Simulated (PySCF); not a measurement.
# C6H7N3: a tour of settings

Aim: see how C6H7N3 (`C=Cc1nnncc1C`) answers to the choice of functional, basis, grid and SCF options.

The runs use PySCF 2.14.0, with density-fitted response routines of our own; the level of theory stands in each step. All values are computed, except where a source is named. Atoms count from 0, in the outputs and in this text.

## (1) Starting geometry

16 atoms, charge 0, multiplicity 1; geometry from: GFN2-xTB.

Bonds of the start (Å): C0–C1 1.33, C1–C2 1.46, C2–N3 1.34, N3–N4 1.28, N4–N5 1.29, N5–C6 1.32, C6–C7 1.39, C7–C8 1.49, C7–C2 1.41, C0–H9 1.08, C0–H10 1.08, C1–H11 1.08, C6–H12 1.08, C8–H13 1.09, C8–H14 1.09, C8–H15 1.09.

## (2) Nuclear shieldings: PBE0/pcSseg-1

Job settings and geometry (Å):

```
{"job": {"kind": "nmr", "xc": "PBE0", "basis": "pcSseg-1"}, "charge": 0, "multiplicity": 1}
C     -2.786221     0.002664    -0.012132
C     -1.542176    -0.448252     0.102431
C     -0.379467     0.416394    -0.048578
N     -0.608801     1.707594    -0.315439
N      0.350098     2.545892    -0.464795
N      1.591702     2.199487    -0.368649
C      1.906564     0.939801    -0.106594
C      0.944064    -0.047930     0.073315
C      1.308268    -1.463437     0.367681
H     -2.971365     1.041717    -0.224471
H     -3.637344    -0.646300     0.101963
H     -1.342975    -1.488771     0.314952
H      2.965339     0.723779    -0.040797
H      0.883772    -1.775151     1.321341
H      0.921629    -2.124671    -0.406997
H      2.389316    -1.573871     0.413453
```

Method: GIAO PBE0/pcSseg-1 NMR shielding, non-relativistic, gas phase.

Command:

```
OMP_NUM_THREADS=1 python probes_run.py task.json out
```

This one command runs all jobs of the session in turn.

The log of the run:

```text
coarse grid: 14048 points
cycle   1  E = -396.4117593648  dE =  1.645e+00  |g| = 4.353e-01  |ddm| = 4.084e+00
cycle   2  E = -396.4145656791  dE = -2.806e-03  |g| = 4.158e-01  |ddm| = 9.101e-01
cycle   3  E = -396.4517705741  dE = -3.720e-02  |g| = 1.090e-01  |ddm| = 4.383e-01
cycle   4  E = -396.4542095444  dE = -2.439e-03  |g| = 3.856e-02  |ddm| = 1.095e-01
cycle   5  E = -396.4545452098  dE = -3.357e-04  |g| = 1.027e-02  |ddm| = 4.440e-02
cycle   6  E = -396.4545646745  dE = -1.946e-05  |g| = 6.131e-03  |ddm| = 1.557e-02
cycle   7  E = -396.4545731164  dE = -8.442e-06  |g| = 1.055e-03  |ddm| = 5.817e-03
final grid: 137832 points
cycle   8  E = -396.5044831952  dE = -4.525e-05  |g| = 6.930e-03  |ddm| = 5.133e-02
cycle   9  E = -396.5044823092  dE =  8.860e-07  |g| = 7.417e-03  |ddm| = 1.466e-02
cycle  10  E = -396.5044944871  dE = -1.218e-05  |g| = 1.936e-03  |ddm| = 7.581e-03
cycle  11  E = -396.5044953908  dE = -9.037e-07  |g| = 3.245e-04  |ddm| = 2.158e-03
cycle  12  E = -396.5044954135  dE = -2.268e-08  |g| = 1.365e-04  |ddm| = 4.295e-04
cycle  13  E = -396.5044954177  dE = -4.257e-09  |g| = 3.272e-05  |ddm| = 1.270e-04
cycle  14  E = -396.5044954179  dE = -2.211e-10  |g| = 1.496e-05  |ddm| = 4.648e-05
converged SCF energy = -396.5044954179

GIAO shielding tensors (ppm)
atom      isotropic    diamagn.    paramagn.     s11        s22        s33       span
  0 C       50.056     252.140    -202.084    -67.917     39.842    178.243    246.160
  1 C       52.074     256.592    -204.518    -66.194     65.946    156.470    222.664
  2 C       30.691     252.394    -221.703    -88.871     22.178    158.767    247.638
  3 N     -151.562     327.918    -479.480   -501.936   -205.080    252.330    754.266
  4 N     -253.784     311.040    -564.824   -726.461   -238.677    203.786    930.246
  5 N     -165.907     325.696    -491.603   -513.771   -230.282    246.331    760.101
  6 C       31.205     246.649    -215.444    -97.521     50.660    140.475    237.995
  7 C       57.888     267.072    -209.184    -40.714     31.719    182.660    223.375
  8 C      169.970     246.778     -76.808    159.222    166.118    184.571     25.349
  9 H       23.334      30.895      -7.560     21.209     21.856     26.938      5.729
 10 H       25.303      28.234      -2.932     22.508     24.864     28.536      6.028
 11 H       24.568      33.277      -8.709     21.522     21.613     30.569      9.047
 12 H       22.732      30.271      -7.539     18.868     19.705     29.622     10.755
 13 H       29.202      29.477      -0.275     24.598     28.021     34.988     10.390
 14 H       29.202      29.583      -0.381     24.602     28.015     34.989     10.388
 15 H       29.684      29.057       0.627     25.018     28.372     35.663     10.645
```

It took 23 s on 1 thread of Arm Neoverse V2, shared host; peak memory 0.84 GiB.

Shifts follow as δ = σ(reference) − σ, with reference shieldings (ppm) from runs at the same level and on the same kind of geometry: ¹H TMS 31.72, ¹³C TMS 186.9, ¹⁵N NH3 267.7. The references are single molecules in the gas phase, so shifts against H2O, NH3, PH3, H3PO4 or CFCl3 are not on the usual liquid scales and can be off by tens of ppm. Atoms listed in one row are averaged.

```csv
atoms,environment,σ (ppm),δ (ppm),δ scaled to CDCl3
C2,substituted aromatic carbon next to a ring nitrogen,30.7,156.2,150.6
C6,aromatic CH next to a ring nitrogen,31.2,155.7,150.1
C0,terminal =CH2 carbon,50.1,136.9,131.7
C1,alkene CH,52.1,134.9,129.7
C7,substituted aromatic carbon,57.9,129.0,124.0
C8,methyl carbon on an aromatic ring,170.0,17.0,14.6
H12,hydrogen on an aromatic CH next to a ring nitrogen,22.73,8.99,8.58
H9,hydrogen on a terminal =CH2 carbon,23.33,8.38,8.01
H11,hydrogen on an alkene CH,24.57,7.15,6.85
H10,hydrogen on a terminal =CH2 carbon,25.30,6.41,6.15
"H13, H14, H15",hydrogen on a methyl carbon on an aromatic ring,29.36,2.35,2.32
N4,pyridine-type ring nitrogen,-253.8,521.5,–
N5,pyridine-type ring nitrogen,-165.9,433.6,–
N3,pyridine-type ring nitrogen,-151.6,419.3,–
```

The scaled column applies a straight-line fit of computed shieldings to shifts measured in CDCl3 (root-mean-square error 0.16 ppm for H, 1.9 ppm for C).

Charges from the same density, by scheme (e):

```csv
atoms,Mulliken,IAO,Hirshfeld,ESP fit
C0,-0.04,-0.25,-0.06,0.01
C1,-0.26,-0.17,-0.06,-0.88
C2,0.33,0.12,0.06,1.10
N3,-0.33,-0.18,-0.09,-0.40
N4,-0.02,-0.02,-0.05,-0.06
N5,-0.27,-0.17,-0.12,-0.48
C6,0.29,-0.02,0.02,0.59
C7,-0.49,-0.01,0.01,-0.31
C8,-0.11,-0.43,-0.11,-0.83
```

Mayer bond orders: C0–C1 1.94, C1–C2 1.08, C2–N3 1.35, N3–N4 1.41, N4–N5 1.35, N5–C6 1.43, C6–C7 1.37, C7–C8 1.06, C7–C2 1.20.

Ring of atoms C2, N3, N4, N5, C6, C7: NICS(0) -3.3, NICS(1) -10.6, NICS(1)zz -25.0 ppm (means of both faces).

## (3) Ultraviolet spectrum: PBE0/def2-SVPD

The job, as its differences from that of step 2:

```diff
@@ -1,2 +1,2 @@
-{"job": {"kind": "nmr", "xc": "PBE0", "basis": "pcSseg-1"}, "charge": 0, "multiplicity": 1}
+{"job": {"kind": "uv", "xc": "PBE0", "basis": "def2-SVPD", "nstates": 6, "ntriplets": 2}, "charge": 0, "multiplicity": 1}
 C     -2.786221     0.002664    -0.012132
```

With the program's defaults for keys left out, this is: TDDFT PBE0/def2-SVPD, vertical, gas phase, core orbitals frozen in the response.

The log of the run:

```text
coarse grid: 14048 points
cycle   1  E = -396.1933325225  dE =  1.562e+00  |g| = 4.132e-01  |ddm| = 8.917e+00
cycle   2  E = -396.1951609505  dE = -1.828e-03  |g| = 4.079e-01  |ddm| = 2.586e+00
cycle   3  E = -396.2324237606  dE = -3.726e-02  |g| = 1.026e-01  |ddm| = 1.153e+00
cycle   4  E = -396.2346552417  dE = -2.231e-03  |g| = 3.705e-02  |ddm| = 3.100e-01
cycle   5  E = -396.2349682479  dE = -3.130e-04  |g| = 1.025e-02  |ddm| = 9.423e-02
cycle   6  E = -396.2349889261  dE = -2.068e-05  |g| = 5.876e-03  |ddm| = 4.979e-02
cycle   7  E = -396.2349969223  dE = -7.996e-06  |g| = 1.042e-03  |ddm| = 1.941e-02
final grid: 137832 points
cycle   8  E = -396.2838197350  dE = -4.863e-05  |g| = 6.649e-03  |ddm| = 2.101e-01
cycle   9  E = -396.2838178065  dE =  1.929e-06  |g| = 7.425e-03  |ddm| = 5.638e-02
cycle  10  E = -396.2838305295  dE = -1.272e-05  |g| = 2.026e-03  |ddm| = 2.935e-02
cycle  11  E = -396.2838315667  dE = -1.037e-06  |g| = 3.042e-04  |ddm| = 5.519e-03
cycle  12  E = -396.2838315865  dE = -1.981e-08  |g| = 1.402e-04  |ddm| = 1.119e-03
cycle  13  E = -396.2838315910  dE = -4.551e-09  |g| = 3.494e-05  |ddm| = 3.614e-04
cycle  14  E = -396.2838315913  dE = -2.493e-10  |g| = 1.677e-05  |ddm| = 1.442e-04
converged SCF energy = -396.2838315913

Static polarisability (au): isotropic 92.278, principal 54.160 97.139 125.536

Singlet excitations
state   eV       nm        f      main configurations
  1   3.1438    394.4   0.00002   H->L 0.98
  2   3.5798    346.3   0.00388   H->L+1 0.99
  3   3.8825    319.3   0.00289   H-1->L 0.97
  4   4.3018    288.2   0.00012   H-1->L+1 0.99
  5   4.9645    249.7   0.19886   H-2->L 0.66, H-2->L+1 0.25
  6   5.3439    232.0   0.20964   H-2->L+1 0.56, H-2->L 0.30, H-3->L 0.12

Triplet excitations (Tamm-Dancoff, eV): 2.6185 2.7931
```

It took 32 s on 1 thread of Arm Neoverse V2, shared host; peak memory 0.96 GiB.

Frontier orbitals and where they lie:

```csv
orbital,eV,atoms
HOMO−3,-9.07,"C6 22 %, N3 17 %, C7 16 %"
HOMO−2,-7.77,"C0 26 %, C1 22 %, C7 11 %"
HOMO−1,-7.63,"N5 39 %, N3 33 %, C6 7 %"
HOMO,-6.80,"N4 46 %, N3 20 %, N5 19 %"
LUMO,-2.20,"C0 19 %, C2 17 %, N5 14 %"
LUMO+1,-1.50,"N4 24 %, C7 20 %, N3 19 %"
LUMO+2,0.41,"C8 27 %, H15 10 %, H14 10 %"
```

With each of the 6 states as a Gaussian band of 0.4 eV half-width at 1/e, the curve within the window shown has maxima at 335 nm (ε 240), 240 nm (ε 13,000) L/(mol cm). Beyond the last state computed it falls off for lack of states. The curve at chosen wavelengths:

| nm | ε (L/mol/cm) |
| --- | --- |
| 220 | 5286 |
| 231 | 11250 |
| 241 | 13206 |
| 252 | 10833 |
| 263 | 6290 |
| 273 | 2879 |
| 284 | 945 |
| 295 | 305 |
| 305 | 187 |
| 316 | 201 |
| 327 | 232 |
| 337 | 239 |
| 348 | 220 |
| 359 | 181 |
| 370 | 135 |
| 380 | 96 |
| 391 | 62 |
| 402 | 37 |
| 412 | 23 |
| 423 | 13 |
| 434 | 7 |
| 444 | 4 |
| 455 | 2 |
| 466 | 1 |
| 476 | 1 |
| 487 | 0 |

Further results of this job:

```csv
property,computed
dipole moment (D),5.57
polarisability (Å³),13.67
HOMO–LUMO gap (eV),4.60
−ε(HOMO) (eV),6.80
```

## (4) Shielding tensors: KT2/pcSseg-1

The job, as its differences from that of step 3:

```diff
@@ -1,2 +1,2 @@
-{"job": {"kind": "uv", "xc": "PBE0", "basis": "def2-SVPD", "nstates": 6, "ntriplets": 2}, "charge": 0, "multiplicity": 1}
+{"job": {"kind": "nmr", "xc": "KT2", "basis": "pcSseg-1", "pop": false}, "charge": 0, "multiplicity": 1}
 C     -2.786221     0.002664    -0.012132
```

With the program's defaults for keys left out, this is: GIAO KT2/pcSseg-1 NMR shielding, non-relativistic, gas phase.

The log of the run:

```text
coarse grid: 14048 points
cycle   1  E = -403.7766888917  dE =  1.399e+00  |g| = 4.997e-01  |ddm| = 4.138e+00
cycle   2  E = -403.7327597901  dE =  4.393e-02  |g| = 6.386e-01  |ddm| = 1.350e+00
cycle   3  E = -403.8311099057  dE = -9.835e-02  |g| = 1.748e-01  |ddm| = 7.187e-01
cycle   4  E = -403.8386220479  dE = -7.512e-03  |g| = 6.688e-02  |ddm| = 2.368e-01
cycle   5  E = -403.8397298011  dE = -1.108e-03  |g| = 1.884e-02  |ddm| = 7.254e-02
cycle   6  E = -403.8398006211  dE = -7.082e-05  |g| = 9.111e-03  |ddm| = 2.594e-02
cycle   7  E = -403.8398163225  dE = -1.570e-05  |g| = 3.738e-03  |ddm| = 1.188e-02
cycle   8  E = -403.8398197611  dE = -3.439e-06  |g| = 9.692e-04  |ddm| = 4.659e-03
final grid: 137832 points
cycle   9  E = -403.8095228231  dE = -3.594e-04  |g| = 1.301e-02  |ddm| = 1.104e-01
cycle  10  E = -403.8094933956  dE =  2.943e-05  |g| = 1.608e-02  |ddm| = 3.647e-02
cycle  11  E = -403.8095511385  dE = -5.774e-05  |g| = 7.428e-03  |ddm| = 2.642e-02
cycle  12  E = -403.8095655829  dE = -1.444e-05  |g| = 1.054e-03  |ddm| = 8.441e-03
cycle  13  E = -403.8095657871  dE = -2.042e-07  |g| = 5.232e-04  |ddm| = 1.602e-03
cycle  14  E = -403.8095658510  dE = -6.392e-08  |g| = 1.111e-04  |ddm| = 5.856e-04
cycle  15  E = -403.8095658533  dE = -2.274e-09  |g| = 6.300e-05  |ddm| = 1.905e-04
cycle  16  E = -403.8095658544  dE = -1.182e-09  |g| = 5.789e-06  |ddm| = 7.275e-05
cycle  17  E = -403.8095658545  dE = -4.889e-12  |g| = 3.295e-06  |ddm| = 1.125e-05
converged SCF energy = -403.8095658545

GIAO shielding tensors (ppm)
atom      isotropic    diamagn.    paramagn.     s11        s22        s33       span
  0 C       60.922     251.859    -190.937    -42.947     48.786    176.927    219.873
  1 C       59.118     257.405    -198.288    -45.996     69.358    153.990    199.986
  2 C       41.856     253.212    -211.356    -63.025     33.753    154.839    217.865
  3 N     -109.063     328.584    -437.647   -409.411   -163.782    246.005    655.416
  4 N     -198.333     313.484    -511.816   -586.009   -199.223    190.234    776.243
  5 N     -127.851     326.611    -454.462   -429.123   -190.488    236.057    665.180
  6 C       42.195     247.308    -205.114    -73.144     63.154    136.574    209.718
  7 C       65.976     267.305    -201.330    -19.935     39.173    178.689    198.624
  8 C      168.297     249.533     -81.236    156.918    163.875    184.097     27.178
  9 H       23.591      31.307      -7.715     21.313     22.489     26.972      5.658
 10 H       25.603      28.060      -2.456     23.132     25.204     28.475      5.342
 11 H       24.669      33.943      -9.274     21.741     22.153     30.114      8.373
 12 H       23.099      30.492      -7.393     19.734     20.181     29.381      9.647
 13 H       29.126      30.013      -0.887     24.635     28.004     34.738     10.103
 14 H       29.125      30.157      -1.032     24.638     27.998     34.740     10.101
 15 H       29.826      29.080       0.746     25.689     28.473     35.315      9.626
```

Run time: 33 s. Hardware: 1 thread of Arm Neoverse V2, shared host; peak memory 0.72 GiB.

In short: δ C2 143.7, C6 143.4, C1 126.5, C0 124.7, H12 8.52, H9 8.03 ppm.

(Part 1 of 2 ends here.)
